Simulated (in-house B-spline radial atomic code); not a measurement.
# Md²²⁺: a scan of exact exchange under G0W0, part 2 of 2

How do the highest level of Md²²⁺ and its G0W0 correction move as exact exchange is mixed into PBE?

An in-house B-spline radial atomic code; all electrons, scalar-relativistic (spin-free one-electron X2C), finite nucleus. Records are in hartree.

**8. The run with 60 % exact exchange**

Input settings:

```ini
Z = 101
electrons = 79.0
configuration = [Xe] 4f14 5d10 6s1
hamiltonian = x2c
method = pbeh
lmax = 9
exact_exchange_fraction = 0.6
rms_radius = 5.892056891708521
spin_polarised = True
box_radius = 3.81
intervals = 62
```

Result record:

```text
{
  "status": "converged",
  "energies [hartree]": {
    "mean_field": -35498.14605,
    "exx_total": -35491.10158,
    "exchange": -551.5904803,
    "rpa": -7.4861947,
    "rpa_summed": -7.263493,
    "direct_second_order": -8.1246762,
    "second_order_exchange": 2.0347611,
    "sosex": 1.9645403
  },
  "rpa_by_multipole [hartree]": [-1.44813, -2.47338, -1.23231, -0.863179, -0.517105, -0.345552, -0.202133, -0.109013, -0.0475082, -0.0182598, -0.00558216, -0.0012126, -0.000131821],
  "polarisability [bohr^3: independent particles, RPA]": [0.590386, 0.387924],
  "gap [hartree]": 1.098654,
  "levels [hartree]": [
    {"name": "6s up", "occ": 1, "e": -17.82962, "sx": -1.627946, "vxc": -1.563551, "sc": -0.1197882, "z": 0.9892083, "qp": -18.01573, "tail": -0.001927809},
    {"name": "5d down", "occ": 1, "e": -23.31421, "sx": -3.074676, "vxc": -2.868367, "sc": -0.02500241, "z": 0.9865019, "qp": -23.55047, "tail": -0.004947325},
    {"name": "5d up", "occ": 1, "e": -23.34417, "sx": -3.102068, "vxc": -2.892112, "sc": -0.02064799, "z": 0.9724746, "qp": -23.57964, "tail": -0.004866139},
    {"name": "6s down", "occ": 0, "e": -17.25881, "sx": -0.71012, "vxc": -0.980837, "sc": -0.1445672, "z": 0.9864816, "qp": -17.13457, "tail": -0.001910066}
  ],
  "ion_energies [hartree]": {
    "mean_field": -35480.16291,
    "exx_total": -35473.21743,
    "exchange": -550.6790345,
    "rpa": -7.3652776,
    "rpa_summed": -7.1440701,
    "direct_second_order": -7.9607568,
    "second_order_exchange": 2.0031652,
    "sosex": 1.9378011
  }
}
```

Run time: 23 s. Hardware: 1 thread, shared host.

Highest level 6s↑: -485.17 eV in the start, -490.23 eV after G0W0, weight 0.99.

**9. The run with 70 % exact exchange**

The settings differ from step 8 so:

```diff
@@ -6,3 +6,3 @@
 lmax = 9
-exact_exchange_fraction = 0.6
+exact_exchange_fraction = 0.7
 rms_radius = 5.892056891708521
```

Result record:

```text
{
  "status": "converged",
  "energies [hartree]": {
    "mean_field": -35497.70496,
    "exx_total": -35491.10641,
    "exchange": -551.6035389,
    "rpa": -7.4540035,
    "rpa_summed": -7.2316197,
    "direct_second_order": -8.0820145,
    "second_order_exchange": 2.0257567,
    "sosex": 1.956714
  },
  "rpa_by_multipole [hartree]": [-1.44127, -2.46106, -1.22701, -0.859586, -0.515296, -0.344415, -0.201616, -0.108784, -0.0474265, -0.0182322, -0.0055749, -0.00121122, -0.00013173],
  "polarisability [bohr^3: independent particles, RPA]": [0.578391, 0.382558],
  "gap [hartree]": 1.185846,
  "levels [hartree]": [
    {"name": "6s up", "occ": 1, "e": -17.85642, "sx": -1.626386, "vxc": -1.589111, "sc": -0.1186042, "z": 0.989572, "qp": -18.01422, "tail": -0.001922492},
    {"name": "5d down", "occ": 1, "e": -23.38621, "sx": -3.073664, "vxc": -2.939187, "sc": -0.02566198, "z": 0.986842, "qp": -23.55129, "tail": -0.004938962},
    {"name": "5d up", "occ": 1, "e": -23.41663, "sx": -3.10072, "vxc": -2.963205, "sc": -0.0230684, "z": 0.9731761, "qp": -23.58207, "tail": -0.004859838},
    {"name": "6s down", "occ": 0, "e": -17.20235, "sx": -0.707076, "vxc": -0.9212643, "sc": -0.1425149, "z": 0.9872331, "qp": -17.13258, "tail": -0.001901375}
  ],
  "ion_energies [hartree]": {
    "mean_field": -35479.73708,
    "exx_total": -35473.22231,
    "exchange": -550.6935921,
    "rpa": -7.3344914,
    "rpa_summed": -7.113594,
    "direct_second_order": -7.9207453,
    "second_order_exchange": 1.9948245,
    "sosex": 1.9304569
  }
}
```

Run time: 23 s. Hardware: 1 thread, shared host.

The 6s↑ level moves from -485.90 to -490.19 eV (weight 0.99).

**10. The run with 80 % exact exchange**

The settings differ from step 9 so:

```diff
@@ -6,3 +6,3 @@
 lmax = 9
-exact_exchange_fraction = 0.7
+exact_exchange_fraction = 0.8
 rms_radius = 5.892056891708521
```

Result record:

```text
{
  "status": "converged",
  "energies [hartree]": {
    "mean_field": -35497.26531,
    "exx_total": -35491.10978,
    "exchange": -551.6165598,
    "rpa": -7.4222863,
    "rpa_summed": -7.2002191,
    "direct_second_order": -8.0401666,
    "second_order_exchange": 2.0169311,
    "sosex": 1.9490237
  },
  "rpa_by_multipole [hartree]": [-1.43449, -2.44896, -1.22179, -0.856057, -0.513507, -0.343293, -0.201104, -0.108557, -0.0473451, -0.0182048, -0.00556767, -0.00120983, -0.000131639],
  "polarisability [bohr^3: independent particles, RPA]": [0.566907, 0.377361],
  "gap [hartree]": 1.272858,
  "levels [hartree]": [
    {"name": "6s up", "occ": 1, "e": -17.88315, "sx": -1.624819, "vxc": -1.614604, "sc": -0.1174553, "z": 0.9899077, "qp": -18.01274, "tail": -0.001917142},
    {"name": "5d down", "occ": 1, "e": -23.45824, "sx": -3.072656, "vxc": -3.010037, "sc": -0.02628873, "z": 0.987168, "qp": -23.55208, "tail": -0.004930563},
    {"name": "5d up", "occ": 1, "e": -23.4891, "sx": -3.099378, "vxc": -3.03431, "sc": -0.02570893, "z": 0.9633115, "qp": -23.58468, "tail": -0.004800427},
    {"name": "6s down", "occ": 0, "e": -17.14594, "sx": -0.7040198, "vxc": -0.8617938, "sc": -0.1405546, "z": 0.9878752, "qp": -17.13061, "tail": -0.001892502}
  ],
  "ion_energies [hartree]": {
    "mean_field": -35479.31274,
    "exx_total": -35473.22569,
    "exchange": -550.7081048,
    "rpa": -7.3041306,
    "rpa_summed": -7.0835422,
    "direct_second_order": -7.8814366,
    "second_order_exchange": 1.9866223,
    "sosex": 1.9232204
  }
}
```

Wall time 21 s (1 thread, shared host).

Highest level 6s↑: -486.63 eV in the start, -490.15 eV after G0W0, weight 0.99.

**11. The run with 90 % exact exchange**

The settings differ from step 10 so:

```diff
@@ -6,3 +6,3 @@
 lmax = 9
-exact_exchange_fraction = 0.8
+exact_exchange_fraction = 0.9
 rms_radius = 5.892056891708521
```

Result record:

```text
{
  "status": "converged",
  "energies [hartree]": {
    "mean_field": -35496.82711,
    "exx_total": -35491.11169,
    "exchange": -551.6295433,
    "rpa": -7.3910263,
    "rpa_summed": -7.1692745,
    "direct_second_order": -7.9990971,
    "second_order_exchange": 2.0082742,
    "sosex": 1.9414624
  },
  "rpa_by_multipole [hartree]": [-1.42778, -2.43708, -1.21664, -0.852586, -0.511738, -0.342183, -0.200595, -0.108331, -0.0472642, -0.0181775, -0.00556046, -0.00120846, -0.000131549],
  "polarisability [bohr^3: independent particles, RPA]": [0.555902, 0.372325],
  "gap [hartree]": 1.359689,
  "levels [hartree]": [
    {"name": "6s up", "occ": 1, "e": -17.90982, "sx": -1.623244, "vxc": -1.64003, "sc": -0.1163386, "z": 0.9902195, "qp": -18.01129, "tail": -0.001911763},
    {"name": "5d down", "occ": 1, "e": -23.53031, "sx": -3.071651, "vxc": -3.080917, "sc": -0.02688452, "z": 0.9874806, "qp": -23.55285, "tail": -0.004922132},
    {"name": "5d up", "occ": 1, "e": -23.56159, "sx": -3.098043, "vxc": -3.105426, "sc": -0.03083258, "z": 0.9057203, "qp": -23.58955, "tail": -0.00450597},
    {"name": "6s down", "occ": 0, "e": -17.08956, "sx": -0.7009516, "vxc": -0.8024289, "sc": -0.1386734, "z": 0.9884351, "qp": -17.12864, "tail": -0.001883489}
  ],
  "ion_energies [hartree]": {
    "mean_field": -35478.88988,
    "exx_total": -35473.22758,
    "exchange": -550.722573,
    "rpa": -7.2741827,
    "rpa_summed": -7.0539022,
    "direct_second_order": -7.8428047,
    "second_order_exchange": 1.9785538,
    "sosex": 1.9160881
  }
}
```

Wall time 21 s (1 thread, shared host).

G0W0 moves 6s↑ down by 2.76 eV, to -490.11 eV.

**12. The run with 100 % exact exchange**

The settings differ from step 11 so:

```diff
@@ -6,3 +6,3 @@
 lmax = 9
-exact_exchange_fraction = 0.9
+exact_exchange_fraction = 1.0
 rms_radius = 5.892056891708521
```

Result record:

```text
{
  "status": "converged",
  "energies [hartree]": {
    "mean_field": -35496.39036,
    "exx_total": -35491.11216,
    "exchange": -551.6424896,
    "rpa": -7.3602065,
    "rpa_summed": -7.138769,
    "direct_second_order": -7.9587725,
    "second_order_exchange": 1.9997773,
    "sosex": 1.9340224
  },
  "rpa_by_multipole [hartree]": [-1.42114, -2.4254, -1.21156, -0.849171, -0.509988, -0.341086, -0.200091, -0.108107, -0.0471836, -0.0181503, -0.00555328, -0.00120708, -0.000131458],
  "polarisability [bohr^3: independent particles, RPA]": [0.545344, 0.367443],
  "gap [hartree]": 1.446342,
  "levels [hartree]": [
    {"name": "6s up", "occ": 1, "e": -17.93643, "sx": -1.621661, "vxc": -1.665389, "sc": -0.1152537, "z": 0.9905108, "qp": -18.00987, "tail": -0.001906455},
    {"name": "5d down", "occ": 1, "e": -23.60242, "sx": -3.07065, "vxc": -3.151828, "sc": -0.0274535, "z": 0.9877808, "qp": -23.55361, "tail": -0.004913964},
    {"name": "5p down", "occ": 1, "e": -30.25999, "sx": -3.967627, "vxc": -4.051819, "sc": 0.3977555, "z": 0.8596762, "qp": -29.78207, "tail": -0.00402514},
    {"name": "6s down", "occ": 0, "e": -17.03321, "sx": -0.6978715, "vxc": -0.7431736, "sc": -0.1368632, "z": 0.9889311, "qp": -17.12665, "tail": -0.001874456}
  ],
  "ion_energies [hartree]": {
    "mean_field": -35478.46851,
    "exx_total": -35473.22798,
    "exchange": -550.7369971,
    "rpa": -7.2446357,
    "rpa_summed": -7.0246619,
    "direct_second_order": -7.8048251,
    "second_order_exchange": 1.9706141,
    "sosex": 1.9090567
  }
}
```

It took 20 s on 1 thread, shared host.

Highest level 6s↑: -488.08 eV in the start, -490.07 eV after G0W0, weight 0.99.

**13. The members side by side**

```
share  level  mean field (eV)  G0W0 (eV)  weight  RPA (hartree)  RPA+SOSEX (hartree)  α, direct RPA (bohr³)  time  miss (eV)
 0.00    6s↑          -480.76    -490.51   0.986       -7.69055             -5.67562                 0.4243  20 s      +4.51
 0.10    6s↑          -481.50    -490.46   0.987       -7.65501             -5.64897                 0.4177  20 s      +4.46
 0.20    6s↑          -482.24    -490.41   0.987       -7.62011             -5.62273                 0.4113  20 s      +4.41
 0.30    6s↑          -482.97    -490.36   0.988       -7.58581             -5.59689                 0.4051  21 s      +4.36
 0.40    6s↑          -483.71    -490.32   0.988       -7.55208             -5.57144                 0.3992  22 s      +4.32
 0.50    6s↑          -484.44    -490.28   0.989       -7.51888             -5.54637                 0.3935  23 s      +4.28
 0.60    6s↑          -485.17    -490.23   0.989       -7.48619             -5.52165                 0.3879  23 s      +4.23
 0.70    6s↑          -485.90    -490.19   0.990       -7.45400             -5.49729                 0.3826  23 s      +4.19
 0.80    6s↑          -486.63    -490.15   0.990       -7.42229             -5.47326                 0.3774  21 s      +4.15
 0.90    6s↑          -487.35    -490.11   0.990       -7.39103             -5.44956                 0.3723  21 s      +4.11
 1.00    6s↑          -488.08    -490.07   0.991       -7.36021             -5.42618                 0.3674  20 s      +4.07
```

The miss is the G0W0 removal energy (the level with its sign changed) less the tabulated theoretical ionisation energy, 486.00 ± 4 eV. Times are single runs on a shared host.

Removal energy from total energies of the two species (eV):

```
share  mean field  HF functional    RPA  RPA+SOSEX  second order
 0.00       491.8          486.7  490.2      489.4         490.7
 0.10       491.4          486.7  490.2      489.4         490.6
 0.20       491.0          486.7  490.1      489.3         490.5
 0.30       490.6          486.7  490.1      489.3         490.4
 0.40       490.2          486.7  490.0      489.3         490.4
 0.50       489.8          486.7  490.0      489.2         490.3
 0.60       489.3          486.7  489.9      489.2         490.3
 0.70       488.9          486.7  489.9      489.2         490.2
 0.80       488.5          486.7  489.9      489.2         490.1
 0.90       488.1          486.7  489.8      489.1         490.1
 1.00       487.7          486.7  489.8      489.1         490.0
```

**14. Results**

This closing draws on all 2 parts.

```
                                          quantity                                                              value
   highest level, mean field (range over the runs)                                              -488.08 to -480.76 eV
         highest level, G0W0 (range over the runs)                                              -490.51 to -490.07 eV
                            RPA correlation energy                                           -7.691 to -7.360 hartree
                                         RPA+SOSEX                                         -5.6756 to -5.4262 hartree
tabulated theoretical ionisation energy (6s shell)  486.00 ± 4 eV (NIST Atomic Spectra Database, ionization energies)
               G0W0 removal energy less that value                                                  +4.07 to +4.51 eV
```

The starts spread the highest level over 7.32 eV; after G0W0 0.43 eV remain, 5.9 % of that. Without exact exchange the level is bound too weakly, and G0W0 lowers it by 9.7 eV. Between 0 and 100 % exact exchange the correction keeps its sign; it is smallest at 100 % (-2.0 eV). The RPA energy is largest in size at 0 % exact exchange and smallest at 100 % exact exchange, 4.3 % apart; over the runs it loosely follows the gap of the start, as smaller excitation energies give more correlation. All runs miss the tabulated theoretical ionisation energy, 486.00 ± 4 eV, by about +4.28 eV (+0.88 %), far more than they differ among themselves. The tabulated value's own uncertainty covers most of the miss, so the miss is not established. As differences of total energies the mean miss over the starts is 3.8 eV for mean field, 4.0 eV for RPA, 3.3 eV for RPA+SOSEX. The reference's uncertainty exceeds the spread between them.
